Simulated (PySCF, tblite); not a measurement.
# C4H11BF3OSi−: geometry, infrared bands and NMR shifts

What infrared bands and NMR shifts should C4H11BF3OSi− (`C[Si](C)(C)O[BH2-]C(F)(F)F`) show?

Programs: tblite 0.8.0 and PySCF 2.14.0, with density-fitted response routines of our own. Each step states its level of theory. These are calculated values for one molecule in the gas phase, unless marked as measured. Atoms are numbered from 0 throughout.

### Step 1. The starting structure

21 atoms, charge -1, multiplicity 1; geometry from: force field or distance geometry start.

Bonds of the start (Å): C0–Si1 1.85, Si1–C2 1.88, Si1–C3 1.86, Si1–O4 1.70, O4–B5 1.45, B5–C6 1.61, C6–F7 1.39, C6–F8 1.38, C6–F9 1.36, C0–H10 1.12, C0–H11 1.10, C0–H12 1.11, C2–H13 1.13, C2–H14 1.10, C2–H15 1.11, C3–H16 1.09, C3–H17 1.10, C3–H18 1.13, B5–H19 1.18, B5–H20 1.18.

### Step 2. Relaxing the molecule with GFN2-xTB

What the job is given:

```
{"job": {"kind": "relax", "xc": "GFN2-xTB", "basis": "xTB"}, "charge": -1, "multiplicity": 1}
C     -1.102400    -1.484900    -0.892100
Si    -0.863200     0.108100     0.021200
C     -1.854400    -0.036200     1.614900
C     -1.494800     1.610300    -0.867200
O      0.742100     0.373000     0.529800
B      1.746500    -0.349800    -0.233200
C      3.167200     0.205900     0.289900
F      2.970600     0.714300     1.570100
F      4.119300    -0.785600     0.387700
F      3.543300     1.251000    -0.495800
H     -0.818200    -2.316000    -0.205100
H     -0.434600    -1.564400    -1.767100
H     -2.167100    -1.681100    -1.155200
H     -2.883300     0.365700     1.397200
H     -1.338300     0.569100     2.374500
H     -1.952700    -1.100200     1.927100
H     -2.389300     1.426700    -1.462300
H     -0.654000     2.000800    -1.468100
H     -1.772000     2.355100    -0.068700
H      1.745800    -0.118300    -1.385900
H      1.680500    -1.526500    -0.112100
```

Launch:

```sh
> OMP_NUM_THREADS=1 python probes_run.py task.json out
```

The driver reads the jobs from task.json and runs them one after another.

Standard output:

```text
step      E/eV     max force
  0    -971.23388    4.188
  1    -971.78034    1.222
  2    -971.91277    1.449
  3    -972.02416    0.845
  4    -972.08014    0.578
  5    -972.11108    0.442
  6    -972.14655    0.409
  7    -972.17639    0.362
  8    -972.19890    0.364
  9    -972.21513    0.336
 10    -972.22835    0.286
 11    -972.23894    0.256
 12    -972.24779    0.235
 13    -972.25501    0.193
 14    -972.26083    0.182
 15    -972.26592    0.193
 16    -972.27060    0.199
 17    -972.27497    0.155
 18    -972.27918    0.172
 19    -972.28308    0.139
 20    -972.28649    0.153
 21    -972.28946    0.127
 22    -972.29223    0.124
 23    -972.29531    0.160
 24    -972.29940    0.177
 25    -972.30503    0.242
 26    -972.31176    0.226
 27    -972.31832    0.171
 28    -972.32393    0.162
 29    -972.32846    0.158
 30    -972.33250    0.142
 31    -972.33629    0.127
 32    -972.33904    0.107
 33    -972.34094    0.094
 34    -972.34259    0.090
 35    -972.34426    0.108
 36    -972.34595    0.100
 37    -972.34761    0.090
 38    -972.34921    0.094
 39    -972.35091    0.102
 40    -972.35302    0.124
 41    -972.35588    0.125
 42    -972.35955    0.178
 43    -972.36324    0.168
 44    -972.36594    0.104
 45    -972.36771    0.094
 46    -972.36938    0.095
 47    -972.37148    0.124
 48    -972.37406    0.156
 49    -972.37721    0.159
 50    -972.38115    0.192
 51    -972.38413    0.249
 52    -972.38945    0.233
 53    -972.39246    0.136
 54    -972.39491    0.081
 55    -972.39569    0.083
 56    -972.39870    0.113
 57    -972.40046    0.109
 58    -972.40146    0.079
 59    -972.40243    0.073
 60    -972.40305    0.054
 61    -972.40409    0.032
 62    -972.40425    0.030
 63    -972.40454    0.033
 64    -972.40471    0.030
 65    -972.40490    0.036
 66    -972.40509    0.037
 67    -972.40535    0.042
 68    -972.40563    0.035
 69    -972.40587    0.028
 70    -972.40607    0.027
 71    -972.40626    0.036
 72    -972.40646    0.039
 73    -972.40666    0.029
 74    -972.40686    0.029
 75    -972.40708    0.034
 76    -972.40734    0.039
 77    -972.40762    0.041
 78    -972.40792    0.040
 79    -972.40821    0.034
 80    -972.40848    0.030
 81    -972.40875    0.032
 82    -972.40903    0.037
 83    -972.40938    0.041
 84    -972.40984    0.058
 85    -972.41051    0.064
 86    -972.41140    0.080
 87    -972.41230    0.069
 88    -972.41309    0.060
 89    -972.41388    0.056
 90    -972.41440    0.085
 91    -972.41495    0.071
 92    -972.41544    0.068
 93    -972.41652    0.071
 94    -972.41742    0.069
 95    -972.41854    0.122
 96    -972.41951    0.099
 97    -972.42051    0.067
 98    -972.42134    0.055
 99    -972.42219    0.096
100    -972.42297    0.073
101    -972.42363    0.053
102    -972.42395    0.141
103    -972.42483    0.059
104    -972.42545    0.054
105    -972.42634    0.241
106    -972.42829    0.071
107    -972.42912    0.039
108    -972.42875    0.163
109    -972.42984    0.040
110    -972.43005    0.039
111    -972.43053    0.045
112    -972.43081    0.038
113    -972.43142    0.040
114    -972.43170    0.050
115    -972.43207    0.039
116    -972.43231    0.037
117    -972.43254    0.040
118    -972.43276    0.046
119    -972.43306    0.048
120    -972.43342    0.041
121    -972.43377    0.044
122    -972.43407    0.043
123    -972.43432    0.041
124    -972.43458    0.041
125    -972.43490    0.047
126    -972.43521    0.039
127    -972.43547    0.039
128    -972.43568    0.035
129    -972.43583    0.030
130    -972.43598    0.027
131    -972.43612    0.018
132    -972.43625    0.022
133    -972.43641    0.036
134    -972.43666    0.053
135    -972.43710    0.072
136    -972.43787    0.089
137    -972.43904    0.098
138    -972.44061    0.113
139    -972.44275    0.125
140    -972.44489    0.080
141    -972.44279    0.324
142    -972.44616    0.116
143    -972.44736    0.122
144    -972.44898    0.052
145    -972.44989    0.065
146    -972.45113    0.068
147    -972.45226    0.051
148    -972.45271    0.045
149    -972.45329    0.052
150    -972.45383    0.050
151    -972.45431    0.039
152    -972.45452    0.035
153    -972.45467    0.026
154    -972.45478    0.020
155    -972.45493    0.020
156    -972.45501    0.021
157    -972.45511    0.017
158    -972.45517    0.017
159    -972.45523    0.019
160    -972.45531    0.023
161    -972.45544    0.028
162    -972.45562    0.030
163    -972.45586    0.030
164    -972.45612    0.035
165    -972.45642    0.048
166    -972.45665    0.049
167    -972.45711    0.058
168    -972.45767    0.049
169    -972.45851    0.069
170    -972.45932    0.080
171    -972.46030    0.089
172    -972.46144    0.074
173    -972.46216    0.054
174    -972.46164    0.199
175    -972.46301    0.046
176    -972.46329    0.036
177    -972.46374    0.034
178    -972.46390    0.035
179    -972.46421    0.032
180    -972.46461    0.040
181    -972.46491    0.046
182    -972.46544    0.053
183    -972.46617    0.068
184    -972.46725    0.072
185    -972.46865    0.111
186    -972.47011    0.162
187    -972.47247    0.120
188    -972.47547    0.111
189    -972.47741    0.089
190    -972.47851    0.109
191    -972.47960    0.073
192    -972.48051    0.072
193    -972.48157    0.074
194    -972.48223    0.066
195    -972.48290    0.071
196    -972.48339    0.090
197    -972.48394    0.069
198    -972.48450    0.083
199    -972.48505    0.056
200    -972.48540    0.033
201    -972.48573    0.029
202    -972.48602    0.030
203    -972.48636    0.041
204    -972.48671    0.051
205    -972.48708    0.038
206    -972.48741    0.040
207    -972.48775    0.032
208    -972.48812    0.048
209    -972.48853    0.048
210    -972.48890    0.035
211    -972.48917    0.033
212    -972.48943    0.039
213    -972.48976    0.040
214    -972.49001    0.036
215    -972.49011    0.027
216    -972.49024    0.018
217    -972.49036    0.023
218    -972.49044    0.018
219    -972.49050    0.013
220    -972.49053    0.013
221    -972.49055    0.015
222    -972.49058    0.012
223    -972.49061    0.010
```

The steps of the relaxation: (not every step is listed)

| step | energy from step 0 (eV) | largest force (eV/Å) |
| --- | --- | --- |
| 0 | 0.0000 | 4.1878 |
| 1 | -0.5465 | 1.2217 |
| 2 | -0.6789 | 1.4490 |
| 3 | -0.7903 | 0.8451 |
| 4 | -0.8463 | 0.5782 |
| 5 | -0.8772 | 0.4420 |
| 6 | -0.9127 | 0.4093 |
| 7 | -0.9425 | 0.3622 |
| 8 | -0.9650 | 0.3642 |
| 29 | -1.0946 | 0.1577 |
| 50 | -1.1473 | 0.1919 |
| 71 | -1.1724 | 0.0362 |
| 92 | -1.1816 | 0.0679 |
| 113 | -1.1975 | 0.0404 |
| 134 | -1.2028 | 0.0526 |
| 155 | -1.2210 | 0.0201 |
| 176 | -1.2294 | 0.0355 |
| 197 | -1.2501 | 0.0688 |
| 218 | -1.2566 | 0.0185 |
| 219 | -1.2566 | 0.0127 |
| 220 | -1.2567 | 0.0129 |
| 221 | -1.2567 | 0.0148 |
| 222 | -1.2567 | 0.0124 |
| 223 | -1.2567 | 0.0103 |

Distances of close pairs at the start and the end, largest changes first:

| bond | before (Å) | after (Å) | change (Å) |
| --- | --- | --- | --- |
| Si1–O4 | 1.705 | 1.575 | -0.130 |
| C0–Si1 | 1.852 | 1.918 | +0.066 |
| Si1–C3 | 1.856 | 1.922 | +0.066 |
| C3–H18 | 1.127 | 1.086 | -0.041 |
| Si1–C2 | 1.882 | 1.921 | +0.038 |
| C2–H13 | 1.126 | 1.088 | -0.038 |
| B5–C6 | 1.613 | 1.648 | +0.036 |
| C0–H10 | 1.115 | 1.085 | -0.030 |

The final coordinates are the input of the step that follows.

### Step 3. Harmonic vibrations with GFN2-xTB

What the job is given:

```
{"job": {"kind": "ir", "xc": "GFN2-xTB", "basis": "xTB"}, "charge": -1, "multiplicity": 1}
C     -1.961047    -1.497554    -0.948606
Si    -0.703163    -0.243688    -0.223889
C     -1.199612     0.028889     1.611276
C     -1.020176     1.427995    -1.118719
O      0.723501    -0.877273    -0.433422
B      2.173886    -0.611966    -0.390997
C      2.503546     0.518047     0.762754
F      2.173131     0.183629     2.045859
F      3.837856     0.824526     0.849032
F      1.910850     1.739401     0.591044
H     -1.848759    -2.477009    -0.494690
H     -1.828755    -1.616903    -2.019406
H     -2.982229    -1.168605    -0.777108
H     -2.208888     0.420369     1.717454
H     -0.520885     0.726377     2.091664
H     -1.147840    -0.903426     2.167870
H     -2.036988     1.790637    -0.986151
H     -0.838565     1.336361    -2.186800
H     -0.344566     2.189382    -0.741483
H      2.553580    -0.158106    -1.436985
H      2.756202    -1.614138    -0.079168
```

Standard output:

```text
mode    cm-1     km/mol
  1      18.1      0.05
  2      46.2      0.73
  3      64.7      1.33
  4      80.7      0.59
  5      87.5      0.01
  6     103.6      0.08
  7     112.1      0.03
  8     135.7      1.68
  9     170.3      0.09
 10     172.8      0.87
 11     201.7      2.83
 12     235.0      9.49
 13     239.8      7.44
 14     255.9     13.49
 15     357.0      7.21
 16     460.5      8.38
 17     464.9      3.28
 18     554.9     35.14
 19     594.7      8.11
 20     686.9      0.14
 21     696.2     25.19
 22     698.9     17.61
 23     704.3     41.72
 24     765.8      0.00
 25     785.1      1.09
 26     786.1      1.47
 27     825.7     32.99
 28     837.5    281.92
 29     845.1    230.49
 30     860.8     99.01
 31     953.7     46.24
 32     972.4    273.55
 33    1021.8    148.88
 34    1072.4    465.80
 35    1155.5    222.05
 36    1171.2    322.29
 37    1228.1     47.53
 38    1368.9      4.97
 39    1370.3      8.72
 40    1373.8      8.24
 41    1503.3      0.48
 42    1507.6      0.88
 43    1508.3      1.51
 44    1511.6      0.03
 45    1517.0      1.98
 46    1520.4      0.52
 47    2337.8    350.42
 48    2371.1    304.43
 49    3010.0      7.04
 50    3014.7     78.00
 51    3022.3     34.27
 52    3025.3     39.58
 53    3027.4    150.59
 54    3038.3    106.40
 55    3042.5     30.94
 56    3049.6      0.80
 57    3052.9     72.11
```

The strongest bands and the atoms that carry them (share of the mass-weighted mode):

| cm⁻¹ | km/mol | atoms |
| --- | --- | --- |
| 838 | 281.9 | Si1 16 %, H11 15 %, H10 14 %, H15 11 % |
| 845 | 230.5 | Si1 18 %, H18 16 %, H14 14 %, H17 11 % |
| 972 | 273.6 | C6 73 %, F8 17 % |
| 1072 | 465.8 | H19 31 %, H20 26 %, B5 18 % |
| 1156 | 222.1 | C6 59 % |
| 1171 | 322.3 | O4 46 %, Si1 18 %, H20 11 % |
| 2338 | 350.4 | H19 72 %, H20 19 % |
| 2371 | 304.4 | H20 75 %, H19 21 % |

### Step 4. Shielding tensors: PBE0/pcSseg-1

Settings changed since step 3:

```diff
@@ -1,2 +1,2 @@
-{"job": {"kind": "ir", "xc": "GFN2-xTB", "basis": "xTB"}, "charge": -1, "multiplicity": 1}
+{"job": {"kind": "nmr", "xc": "PBE0", "basis": "pcSseg-1"}, "charge": -1, "multiplicity": 1}
 C     -1.961047    -1.497554    -0.948606
```

Method: GIAO PBE0/pcSseg-1 NMR shielding, non-relativistic, gas phase.

Standard output:

```text
coarse grid: 18224 points
cycle   1  E = -847.1813943529  dE =  8.967e-01  |g| = 1.201e+00  |ddm| = 3.910e+00
cycle   2  E = -846.8688524132  dE =  3.125e-01  |g| = 1.803e+00  |ddm| = 2.670e+00
cycle   3  E = -847.4524285356  dE = -5.836e-01  |g| = 2.404e-01  |ddm| = 1.880e+00
cycle   4  E = -847.4633895462  dE = -1.096e-02  |g| = 5.967e-02  |ddm| = 2.142e-01
cycle   5  E = -847.4639596894  dE = -5.701e-04  |g| = 2.157e-02  |ddm| = 5.584e-02
cycle   6  E = -847.4640506018  dE = -9.091e-05  |g| = 4.082e-03  |ddm| = 2.029e-02
cycle   7  E = -847.4640536251  dE = -3.023e-06  |g| = 1.012e-03  |ddm| = 3.908e-03
final grid: 173080 points
cycle   8  E = -847.5513618676  dE = -6.223e-05  |g| = 1.268e-02  |ddm| = 2.882e-02
cycle   9  E = -847.5513331184  dE =  2.875e-05  |g| = 1.798e-02  |ddm| = 2.083e-02
cycle  10  E = -847.5513947269  dE = -6.161e-05  |g| = 1.922e-03  |ddm| = 1.268e-02
cycle  11  E = -847.5513954588  dE = -7.319e-07  |g| = 3.688e-04  |ddm| = 2.054e-03
cycle  12  E = -847.5513954778  dE = -1.905e-08  |g| = 1.454e-04  |ddm| = 3.051e-04
cycle  13  E = -847.5513954809  dE = -3.030e-09  |g| = 3.174e-05  |ddm| = 9.181e-05
cycle  14  E = -847.5513954811  dE = -1.912e-10  |g| = 6.863e-06  |ddm| = 3.028e-05
converged SCF energy = -847.5513954811

GIAO shielding tensors (ppm)
atom      isotropic    diamagn.    paramagn.     s11        s22        s33       span
  0 C      182.838     254.199     -71.361    173.563    182.019    192.932     19.369
  1 Si     370.101     879.965    -509.864    340.023    344.165    426.115     86.092
  2 C      183.973     256.651     -72.678    174.642    185.507    191.769     17.127
  3 C      185.134     256.501     -71.367    178.236    184.074    193.093     14.857
  4 O      301.431     398.305     -96.874    243.079    321.117    340.097     97.018
  5 B      117.632     181.983     -64.351    105.838    109.018    138.041     32.203
  6 C       34.865     246.863    -211.997     16.356     26.598     61.642     45.285
  7 F      255.265     477.890    -222.624    143.892    275.965    345.938    202.047
  8 F      260.991     471.022    -210.031    154.732    276.429    351.812    197.081
  9 F      260.451     480.122    -219.671    155.707    277.025    348.620    192.912
 10 H       31.884      31.842       0.042     28.112     29.675     37.865      9.754
 11 H       31.951      31.748       0.203     28.197     29.697     37.959      9.762
 12 H       32.674      31.745       0.929     28.911     30.436     38.675      9.763
 13 H       32.641      32.800      -0.159     28.892     30.111     38.920     10.028
 14 H       31.219      34.234      -3.015     26.628     30.143     36.887     10.259
 15 H       31.945      33.036      -1.091     28.868     29.079     37.889      9.021
 16 H       32.575      32.623      -0.049     28.950     30.043     38.731      9.781
 17 H       31.944      32.693      -0.749     28.583     29.059     38.190      9.607
 18 H       31.199      33.872      -2.672     26.290     30.332     36.976     10.686
 19 H       29.134      29.874      -0.740     25.666     28.702     33.034      7.369
 20 H       29.185      29.224      -0.039     25.607     29.062     32.887      7.280
```

It took 1.8 min on 1 thread of AMD EPYC, shared host; peak memory 1.1 GiB.

The references, computed at this level on geometries of the same kind, shield at (ppm): ¹H TMS 31.72, ¹³C TMS 186.9, ²⁹Si TMS 349.2, ¹⁹F CFCl3 170.9, ¹⁷O H2O 336.1, ¹¹B BF3·OEt2 100.1. Their shielding less the atom's gives the shift. The references are single molecules in the gas phase, so shifts against H2O, NH3 or PH3 are not on the usual liquid scales. Atoms listed in one row are averaged.

| atoms | environment | σ (ppm) | δ (ppm) |
| --- | --- | --- | --- |
| C6 | CF3 carbon | 34.9 | 152.1 |
| C0, C2, C3 | methyl carbon bonded to Si | 184.0 | 2.9 |
| H19, H20 | hydrogen on a boron bonded to C, O | 29.16 | 2.56 |
| H10, H11, H12, H13, H14 and 4 more | hydrogen on a methyl carbon bonded to Si | 32.00 | -0.29 |
| Si1 | silicon bonded to 3 C, O | 370.1 | -20.9 |
| O4 | oxygen bonded to B, Si | 301.4 | 34.6 |
| B5 | boron bonded to C, O, 2 H | 117.6 | -17.6 |
| F7, F8, F9 | fluorine of a CF3 group | 258.9 | -88.0 |

Charges from the same density, by scheme (e):

| atoms | Mulliken | IAO | Hirshfeld | ESP fit |
| --- | --- | --- | --- | --- |
| C0, C2, C3 | -0.64 | -0.75 | -0.24 | -0.74 |
| Si1 | 1.14 | 1.30 | 0.43 | 1.26 |
| O4 | -0.67 | -0.71 | -0.30 | -0.57 |
| B5 | 0.28 | -0.16 | -0.08 | -0.02 |
| C6 | 0.60 | 0.67 | 0.17 | 0.46 |
| F7, F8, F9 | -0.33 | -0.33 | -0.15 | -0.24 |

Mayer bond orders: C0–Si1 0.88, Si1–C2 0.88, Si1–C3 0.88, Si1–O4 1.20, O4–B5 0.77, B5–C6 0.86, C6–F7 0.91, C6–F8 0.92, C6–F9 0.89.

### Step 5. Summary of results

| quantity | value |
| --- | --- |
| strongest single infrared mode (GFN2-xTB) | 1072 cm⁻¹, 466 km/mol |
| zero-point energy (GFN2-xTB) | 93.8 kcal/mol |
| ¹³C shifts against TMS (PBE0/pcSseg-1) | 152.1, 2.9 ppm |
| ¹H shifts against TMS (PBE0/pcSseg-1) | 2.56, -0.29 ppm |
| ²⁹Si shifts against TMS (PBE0/pcSseg-1) | -20.9 ppm |
| ¹⁷O shifts against H2O (PBE0/pcSseg-1) | 34.6 ppm |
| ¹¹B shifts against BF3·OEt2 (PBE0/pcSseg-1) | -17.6 ppm |
| ¹⁹F shifts against CFCl3 (PBE0/pcSseg-1) | -88.0 ppm |

Over 223 steps the energy fell by 1.257 eV; of the bonded pairs, Si1–O4 changed most, 1.705 to 1.575 Å. All 57 modes are real, so the xTB geometry is a minimum. GFN2-xTB is a fitted tight-binding method: band positions and strengths are rough. Its intensities can rank the bands wrongly. At PBE0/pcSseg-1: Shielding is most anisotropic at F7, F8, F9 (span 197 ppm, paramagnetic term -217 ppm).
